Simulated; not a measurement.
# A P vacancy in chalcopyrite ZnSiP2, 63 atoms, charge +3

Aim: the barrier for an atom's jump, from a relaxed start and a climbing-image band; single points by other levels frame it (PBEsol and HSE06).

Method: density functional theory, PAW datasets, plane waves.

## (1) The system as built

63 atoms (16 Zn, 16 Si, 31 P); a = 10.705 Å, b = 10.705 Å, c = 10.445 Å, α = 90.00°, β = 90.00°, γ = 90.00°. All atoms were shaken off their sites by about 0.02 Å along each axis. Defect site 1: (0.618, 0.625, 0.625).

Plan of the steps: (2) PBEsol relaxation at the single k point (¼, ¼, ¼), on 1 × NVIDIA GB300 Max-Q with 8 threads of Arm Neoverse-V2; (3) HSE06 single point at the single k point (¼, ¼, ¼), on 1 × NVIDIA GB300 Max-Q with 8 threads of Arm Neoverse-V2; (4) PBEsol band at the single k point (¼, ¼, ¼), on 1 × NVIDIA GB300 Max-Q with 8 threads of Arm Neoverse-V2; (5) HSE06 single point at the single k point (¼, ¼, ¼), on 1 × NVIDIA GB300 Max-Q with 8 threads of Arm Neoverse-V2.

## (2) Relaxation of the positions (PBEsol)

in.yaml reads:

```yaml
crystal:
  lattice:
    - [10.704629, -0.000052, -0.000014]
    - [-0.000052, 10.704629, -0.000014]
    - [-0.000013, -0.000013, 10.445182]
  atoms:
    - { symbol: Zn, position: [0.001384, 0.997785, 0.006145] }
    - { symbol: Zn, position: [0.000331, 0.504215, 0.003200] }
    - { symbol: Zn, position: [0.501020, 0.998234, 0.002932] }
    - { symbol: Zn, position: [0.502483, 0.500966, 0.998794] }
    - { symbol: Zn, position: [0.004136, 0.247996, 0.249341] }
    - { symbol: Zn, position: [0.003504, 0.751346, 0.248825] }
    - { symbol: Zn, position: [0.502788, 0.248921, 0.247153] }
    - { symbol: Zn, position: [0.499252, 0.750302, 0.246933] }
    - { symbol: Zn, position: [0.250580, 0.003583, 0.751113] }
    - { symbol: Zn, position: [0.248417, 0.500526, 0.751333] }
    - { symbol: Zn, position: [0.747487, 0.995033, 0.749973] }
    - { symbol: Zn, position: [0.747852, 0.498491, 0.749996] }
    - { symbol: Zn, position: [0.247327, 0.246667, 0.500447] }
    - { symbol: Zn, position: [0.246777, 0.750794, 0.497465] }
    - { symbol: Zn, position: [0.751626, 0.247520, 0.498747] }
    - { symbol: Zn, position: [0.752380, 0.748704, 0.498595] }
    - { symbol: Si, position: [0.999976, 0.000446, 0.500577] }
    - { symbol: Si, position: [0.001040, 0.500438, 0.497929] }
    - { symbol: Si, position: [0.500003, 0.002040, 0.499846] }
    - { symbol: Si, position: [0.502362, 0.495782, 0.501487] }
    - { symbol: Si, position: [0.249397, 0.998186, 0.251349] }
    - { symbol: Si, position: [0.249642, 0.499451, 0.251956] }
    - { symbol: Si, position: [0.750407, 0.998083, 0.247733] }
    - { symbol: Si, position: [0.752358, 0.498788, 0.248744] }
    - { symbol: Si, position: [0.250094, 0.249066, 0.999516] }
    - { symbol: Si, position: [0.256730, 0.751919, 0.996482] }
    - { symbol: Si, position: [0.750264, 0.247417, 0.000753] }
    - { symbol: Si, position: [0.748260, 0.750565, 0.003425] }
    - { symbol: Si, position: [0.003068, 0.252698, 0.750067] }
    - { symbol: Si, position: [0.998579, 0.747231, 0.751046] }
    - { symbol: Si, position: [0.500844, 0.250406, 0.749496] }
    - { symbol: Si, position: [0.500072, 0.748533, 0.750444] }
    - { symbol: P, position: [0.136830, 0.125285, 0.123719] }
    - { symbol: P, position: [0.134514, 0.628211, 0.123856] }
    - { symbol: P, position: [0.634922, 0.124773, 0.127847] }
    - { symbol: P, position: [0.630033, 0.626183, 0.126216] }
    - { symbol: P, position: [0.117043, 0.122748, 0.621894] }
    - { symbol: P, position: [0.120204, 0.622735, 0.627528] }
    - { symbol: P, position: [0.617965, 0.124807, 0.626474] }
    - { symbol: P, position: [0.369385, 0.376068, 0.128195] }
    - { symbol: P, position: [0.366479, 0.874474, 0.122979] }
    - { symbol: P, position: [0.869707, 0.375065, 0.123324] }
    - { symbol: P, position: [0.869166, 0.876270, 0.125761] }
    - { symbol: P, position: [0.374733, 0.119707, 0.372528] }
    - { symbol: P, position: [0.372946, 0.616107, 0.378421] }
    - { symbol: P, position: [0.873153, 0.114917, 0.375753] }
    - { symbol: P, position: [0.874968, 0.618158, 0.371057] }
    - { symbol: P, position: [0.123340, 0.382802, 0.370870] }
    - { symbol: P, position: [0.124294, 0.882032, 0.375491] }
    - { symbol: P, position: [0.622640, 0.381711, 0.379248] }
    - { symbol: P, position: [0.626176, 0.883630, 0.375066] }
    - { symbol: P, position: [0.123188, 0.368204, 0.873987] }
    - { symbol: P, position: [0.124874, 0.866975, 0.873826] }
    - { symbol: P, position: [0.620638, 0.365668, 0.873395] }
    - { symbol: P, position: [0.623716, 0.865477, 0.872621] }
    - { symbol: P, position: [0.382360, 0.374044, 0.631199] }
    - { symbol: P, position: [0.384261, 0.870206, 0.623799] }
    - { symbol: P, position: [0.881027, 0.372922, 0.626896] }
    - { symbol: P, position: [0.880573, 0.874405, 0.626435] }
    - { symbol: P, position: [0.375999, 0.131581, 0.874560] }
    - { symbol: P, position: [0.374288, 0.632091, 0.878207] }
    - { symbol: P, position: [0.874907, 0.136828, 0.878147] }
    - { symbol: P, position: [0.873241, 0.631149, 0.874368] }
  symmetry: { detect: false }
kpoints:
  mp_grid: { grid: [1, 1, 1], shift: [0.25, 0.25, 0.25] }
hamiltonian:
  xc: pbesol
total_charge: 3
scf:
  occupations: { method: fermi_dirac, width: 0.01 }
relax:
  f_tol: 0.03
  max_steps: 80
  escape_saddle: false
  adjacent_minimum: "off"
output:
  forces: true
  eigenvalues: true
  populations: true
  charged_corrections: { epsilon: 11 }
```

Run with:

```
> dft run in.yaml --threads 8 --pin off --max-ram 118750MiB --runs-dir r --events-out ev --progress --plain --backend cuda --devices 0,
```

Only the run's report was kept, not its log:

```
                           item             value
                    plane waves             23319
                       k points                 1
                          bands               267
                      electrons               408
SCF iterations of the last step                 4
               free energy (eV)       -85417.7194
        E at zero smearing (eV)       -85417.7194
              Fermi energy (eV)             6.916
           largest force (eV/Å)  0.031 on atom 51
             monopole term (eV)             1.574
```

It took 9.6 s on 1 × NVIDIA GB300 Max-Q with 8 threads of Arm Neoverse-V2, shared host; peak host memory 2 GiB.

Recorded steps of the relaxation:

```
accepted step  energy change (eV)  largest force component (eV/Å)  SCF cycles
            1               0.000                           1.002           9
            2              -0.525                           0.438           6
            3              -0.742                           0.317           7
            4              -0.906                           0.678           7
            5              -1.145                           0.552           6
            6              -1.319                           0.374           6
            7              -1.374                           0.142           6
            8              -1.388                           0.027           6
            9              -1.388                           0.027           4
```

Largest shifts, less the median shift:

```
atom  shift (Å)      dx      dy      dz
Si20      0.590  -0.294  -0.338  -0.384
Si32      0.536  -0.225   0.367   0.319
Zn12      0.443   0.313  -0.215   0.227
Zn16      0.424   0.266   0.262  -0.201
 P55      0.155   0.081   0.106   0.078
 P50      0.149   0.128  -0.045  -0.061
Si26      0.144  -0.113   0.000   0.088
Zn11      0.139   0.062   0.123   0.021
```

Neighbours of the vacant site, before and after:

```
atom  before (Å)  after (Å)  own shift (Å)
Si32       2.248      2.774          0.532
Zn16       2.361      2.780          0.420
Zn12       2.341      2.782          0.446
Si20       2.259      2.850          0.593
 P57       3.624      3.635          0.048
 P56       3.684      3.662          0.037
 P61       3.714      3.725          0.022
 P50       3.657      3.740          0.151
```

Spacing of the frontier levels at the single k point (¼, ¼, ¼): 0.92 eV (6.458 to 7.375 eV).

## (3) Single point with HSE06

in.yaml reads:

```yaml
crystal:
  lattice:
    - [10.704629, -0.000052, -0.000014]
    - [-0.000052, 10.704629, -0.000014]
    - [-0.000013, -0.000013, 10.445182]
  atoms:
    - { symbol: Zn, position: [0.999450, 0.000511, 0.002781] }
    - { symbol: Zn, position: [0.997218, 0.500675, 0.996559] }
    - { symbol: Zn, position: [0.494940, 0.004783, 0.005456] }
    - { symbol: Zn, position: [0.498115, 0.500431, 0.001873] }
    - { symbol: Zn, position: [0.000183, 0.248262, 0.248702] }
    - { symbol: Zn, position: [0.998706, 0.749016, 0.253775] }
    - { symbol: Zn, position: [0.497221, 0.246816, 0.248982] }
    - { symbol: Zn, position: [0.499765, 0.747919, 0.249213] }
    - { symbol: Zn, position: [0.249961, 0.996972, 0.751448] }
    - { symbol: Zn, position: [0.247491, 0.503156, 0.750654] }
    - { symbol: Zn, position: [0.753304, 0.005982, 0.751959] }
    - { symbol: Zn, position: [0.777094, 0.477863, 0.771791] }
    - { symbol: Zn, position: [0.248256, 0.250038, 0.499293] }
    - { symbol: Zn, position: [0.246218, 0.744816, 0.499526] }
    - { symbol: Zn, position: [0.753051, 0.242065, 0.501540] }
    - { symbol: Zn, position: [0.777266, 0.772643, 0.479405] }
    - { symbol: Si, position: [0.003944, 0.001422, 0.499863] }
    - { symbol: Si, position: [0.002512, 0.497766, 0.499993] }
    - { symbol: Si, position: [0.501632, 0.001208, 0.500808] }
    - { symbol: Si, position: [0.474849, 0.463717, 0.464778] }
    - { symbol: Si, position: [0.250072, 0.000723, 0.251089] }
    - { symbol: Si, position: [0.244411, 0.497215, 0.243939] }
    - { symbol: Si, position: [0.750259, 0.999661, 0.250414] }
    - { symbol: Si, position: [0.750519, 0.501100, 0.244285] }
    - { symbol: Si, position: [0.250089, 0.248889, 0.998616] }
    - { symbol: Si, position: [0.246125, 0.751414, 0.004942] }
    - { symbol: Si, position: [0.750573, 0.251771, 0.999539] }
    - { symbol: Si, position: [0.750415, 0.750206, 0.005213] }
    - { symbol: Si, position: [0.004634, 0.248143, 0.751093] }
    - { symbol: Si, position: [0.002969, 0.752134, 0.750277] }
    - { symbol: Si, position: [0.502073, 0.247659, 0.748525] }
    - { symbol: Si, position: [0.479079, 0.782334, 0.780962] }
    - { symbol: P, position: [0.133055, 0.124485, 0.124785] }
    - { symbol: P, position: [0.126163, 0.624385, 0.124069] }
    - { symbol: P, position: [0.633539, 0.125763, 0.125481] }
    - { symbol: P, position: [0.629888, 0.624557, 0.124155] }
    - { symbol: P, position: [0.122264, 0.123516, 0.625488] }
    - { symbol: P, position: [0.116143, 0.623887, 0.625322] }
    - { symbol: P, position: [0.619031, 0.123103, 0.625464] }
    - { symbol: P, position: [0.367096, 0.373594, 0.123699] }
    - { symbol: P, position: [0.367297, 0.873909, 0.127608] }
    - { symbol: P, position: [0.869013, 0.374649, 0.123928] }
    - { symbol: P, position: [0.868655, 0.874558, 0.127222] }
    - { symbol: P, position: [0.374871, 0.117451, 0.377036] }
    - { symbol: P, position: [0.370871, 0.614626, 0.369275] }
    - { symbol: P, position: [0.877015, 0.115654, 0.373652] }
    - { symbol: P, position: [0.873505, 0.612211, 0.376457] }
    - { symbol: P, position: [0.124352, 0.380260, 0.373517] }
    - { symbol: P, position: [0.126200, 0.880744, 0.375291] }
    - { symbol: P, position: [0.634608, 0.376981, 0.373410] }
    - { symbol: P, position: [0.622325, 0.880374, 0.374101] }
    - { symbol: P, position: [0.126084, 0.368962, 0.874970] }
    - { symbol: P, position: [0.124687, 0.868639, 0.877204] }
    - { symbol: P, position: [0.621368, 0.369178, 0.874944] }
    - { symbol: P, position: [0.631307, 0.874866, 0.880081] }
    - { symbol: P, position: [0.382757, 0.376419, 0.628652] }
    - { symbol: P, position: [0.382565, 0.869932, 0.619530] }
    - { symbol: P, position: [0.886075, 0.368128, 0.621308] }
    - { symbol: P, position: [0.886220, 0.881097, 0.630256] }
    - { symbol: P, position: [0.374856, 0.131617, 0.872528] }
    - { symbol: P, position: [0.372825, 0.633468, 0.878225] }
    - { symbol: P, position: [0.877425, 0.134337, 0.877335] }
    - { symbol: P, position: [0.873557, 0.638707, 0.873224] }
  symmetry: { detect: false }
kpoints:
  mp_grid: { grid: [1, 1, 1], shift: [0.25, 0.25, 0.25] }
hamiltonian:
  xc: hse06
total_charge: 3
scf:
  occupations: { method: fermi_dirac, width: 0.01 }
output:
  forces: true
  eigenvalues: true
  populations: true
  charged_corrections: { epsilon: 11 }
  eigenstates: { kpoints: [[0.25, 0.25, 0.25]], e_range: [-6.0, 6.0], localisation: true }
```

Run with:

```
> dft run in.yaml --threads 8 --pin off --max-ram 118750MiB --runs-dir r --events-out ev --progress --plain --backend cuda --devices 0,
```

Only the run's report was kept, not its log:

```
                   item             value
            plane waves             23319
               k points                 1
                  bands               267
              electrons               408
         SCF iterations                29
   outer exchange loops                 3
       free energy (eV)       -86765.9377
E at zero smearing (eV)       -86765.9377
      Fermi energy (eV)             6.837
   largest force (eV/Å)  0.450 on atom 57
     monopole term (eV)             1.574
```

Run time: 26 s. Hardware: 1 × NVIDIA GB300 Max-Q with 8 threads of Arm Neoverse-V2, shared host; peak host memory 3.8 GiB.

Top filled level 6.053 eV, lowest empty level 7.620 eV: 1.57 eV apart at the single k point (¼, ¼, ¼).

Frontier states and how far they spread:

```
level (eV)  spin  filling  atoms sharing it  main element  its share  largest atom
     -0.47  both     2.00              44.4             P       0.68             –
     -0.35  both     2.00              40.1             P       0.68             –
     -0.28  both     2.00              30.1             P       0.69    P46 (0.10)
     -0.23  both     2.00              35.9             P       0.70             –
     -0.13  both     2.00              45.0             P       0.69             –
      0.00  both     2.00              44.1             P       0.70             –
      1.57  both     0.00              13.4            Si       0.44   Si32 (0.21)
      1.91  both     0.00               9.0            Si       0.53   Si20 (0.28)
```

The largest force by HSE06 is 0.45 eV/Å, on P57: the geometry is not this level's minimum.

## (4) Elastic band between the two sites

Changes to in.yaml since step 3:

```diff
@@ -73,3 +73,3 @@
 hamiltonian:
-  xc: hse06
+  xc: pbesol
 total_charge: 3
@@ -77,7 +77,70 @@
   occupations: { method: fermi_dirac, width: 0.01 }
-output:
-  forces: true
-  eigenvalues: true
-  populations: true
-  charged_corrections: { epsilon: 11 }
-  eigenstates: { kpoints: [[0.25, 0.25, 0.25]], e_range: [-6.0, 6.0], localisation: true }
+neb:
+  images: 5
+  f_tol: 0.06
+  max_iterations: 90
+  relax_end_points: true
+  final_atoms:
+    - { symbol: Zn, position: [0.999450, 0.000511, 0.002781] }
+    - { symbol: Zn, position: [0.997218, 0.500675, 0.996559] }
+    - { symbol: Zn, position: [0.494940, 0.004783, 0.005456] }
+    - { symbol: Zn, position: [0.498115, 0.500431, 0.001873] }
+    - { symbol: Zn, position: [0.000183, 0.248262, 0.248702] }
+    - { symbol: Zn, position: [0.998706, 0.749016, 0.253775] }
+    - { symbol: Zn, position: [0.497221, 0.246816, 0.248982] }
+    - { symbol: Zn, position: [0.499765, 0.747919, 0.249213] }
+    - { symbol: Zn, position: [0.249961, 0.996972, 0.751448] }
+    - { symbol: Zn, position: [0.247491, 0.503156, 0.750654] }
+    - { symbol: Zn, position: [0.753304, 0.005982, 0.751959] }
+    - { symbol: Zn, position: [0.777094, 0.477863, 0.771791] }
+    - { symbol: Zn, position: [0.248256, 0.250038, 0.499293] }
+    - { symbol: Zn, position: [0.246218, 0.744816, 0.499526] }
+    - { symbol: Zn, position: [0.753051, 0.242065, 0.501540] }
+    - { symbol: Zn, position: [0.777266, 0.772643, 0.479405] }
+    - { symbol: Si, position: [0.003944, 0.001422, 0.499863] }
+    - { symbol: Si, position: [0.002512, 0.497766, 0.499993] }
+    - { symbol: Si, position: [0.501632, 0.001208, 0.500808] }
+    - { symbol: Si, position: [0.474849, 0.463717, 0.464778] }
+    - { symbol: Si, position: [0.250072, 0.000723, 0.251089] }
+    - { symbol: Si, position: [0.244411, 0.497215, 0.243939] }
+    - { symbol: Si, position: [0.750259, 0.999661, 0.250414] }
+    - { symbol: Si, position: [0.750519, 0.501100, 0.244285] }
+    - { symbol: Si, position: [0.250089, 0.248889, 0.998616] }
+    - { symbol: Si, position: [0.246125, 0.751414, 0.004942] }
+    - { symbol: Si, position: [0.750573, 0.251771, 0.999539] }
+    - { symbol: Si, position: [0.750415, 0.750206, 0.005213] }
+    - { symbol: Si, position: [0.004634, 0.248143, 0.751093] }
+    - { symbol: Si, position: [0.002969, 0.752134, 0.750277] }
+    - { symbol: Si, position: [0.502073, 0.247659, 0.748525] }
+    - { symbol: Si, position: [0.479079, 0.782334, 0.780962] }
+    - { symbol: P, position: [0.133055, 0.124485, 0.124785] }
+    - { symbol: P, position: [0.126163, 0.624385, 0.124069] }
+    - { symbol: P, position: [0.633539, 0.125763, 0.125481] }
+    - { symbol: P, position: [0.629888, 0.624557, 0.124155] }
+    - { symbol: P, position: [0.122264, 0.123516, 0.625488] }
+    - { symbol: P, position: [0.116143, 0.623887, 0.625322] }
+    - { symbol: P, position: [0.619031, 0.123103, 0.625464] }
+    - { symbol: P, position: [0.367096, 0.373594, 0.123699] }
+    - { symbol: P, position: [0.367297, 0.873909, 0.127608] }
+    - { symbol: P, position: [0.869013, 0.374649, 0.123928] }
+    - { symbol: P, position: [0.868655, 0.874558, 0.127222] }
+    - { symbol: P, position: [0.374871, 0.117451, 0.377036] }
+    - { symbol: P, position: [0.370871, 0.614626, 0.369275] }
+    - { symbol: P, position: [0.877015, 0.115654, 0.373652] }
+    - { symbol: P, position: [0.873505, 0.612211, 0.376457] }
+    - { symbol: P, position: [0.124352, 0.380260, 0.373517] }
+    - { symbol: P, position: [0.126200, 0.880744, 0.375291] }
+    - { symbol: P, position: [0.634608, 0.376981, 0.373410] }
+    - { symbol: P, position: [0.622325, 0.880374, 0.374101] }
+    - { symbol: P, position: [0.126084, 0.368962, 0.874970] }
+    - { symbol: P, position: [0.124687, 0.868639, 0.877204] }
+    - { symbol: P, position: [0.621368, 0.369178, 0.874944] }
+    - { symbol: P, position: [0.631307, 0.874866, 0.880081] }
+    - { symbol: P, position: [0.382757, 0.376419, 0.628652] }
+    - { symbol: P, position: [0.617730, 0.625000, 0.625000] }
+    - { symbol: P, position: [0.886075, 0.368128, 0.621308] }
+    - { symbol: P, position: [0.886220, 0.881097, 0.630256] }
+    - { symbol: P, position: [0.374856, 0.131617, 0.872528] }
+    - { symbol: P, position: [0.372825, 0.633468, 0.878225] }
+    - { symbol: P, position: [0.877425, 0.134337, 0.877335] }
+    - { symbol: P, position: [0.873557, 0.638707, 0.873224] }
```

Run with:

```
> dft run in.yaml --threads 8 --pin off --max-ram 118750MiB --runs-dir r --events-out ev --progress --plain --backend cuda --devices 0,
```

The log of this run was not kept. Its report gave:

```
                           item             value
                    plane waves             23319
                       k points                 1
                          bands               267
                      electrons               408
SCF iterations of the last step                 6
               free energy (eV)       -85415.9839
        E at zero smearing (eV)       -85415.9839
              Fermi energy (eV)             6.791
           largest force (eV/Å)  0.023 on atom 20
```

It took 54 s on 1 × NVIDIA GB300 Max-Q with 8 threads of Arm Neoverse-V2, shared host; peak host memory 2.7 GiB.

The converged band, image by image:

```
image  path (Å)  energy (eV)  P57: x      y  z (Å)
    0      0.00        0.000   4.095  9.311  6.472
    1      1.10        0.826   4.716  8.663  6.179
    2      2.21        1.736   5.404  8.094  6.033
    3      3.04        1.060   5.810  7.574  6.112
    4      3.87        0.374   6.274  7.080  6.348
    5      4.70        0.111   6.662  6.661  6.494
    6      5.53        0.448   6.619  6.715  6.514
```

At the highest image the nearest atoms to P57 are Si32 at 2.18 Å, Si19 at 2.57 Å, Zn16 at 2.68 Å, Si20 at 2.84 Å, Zn14 at 2.92 Å.

The barrier read from these images is 1.74 eV, at the single k point (¼, ¼, ¼) in a cell of 63 atoms.

(Continued in part 2 of 2.)
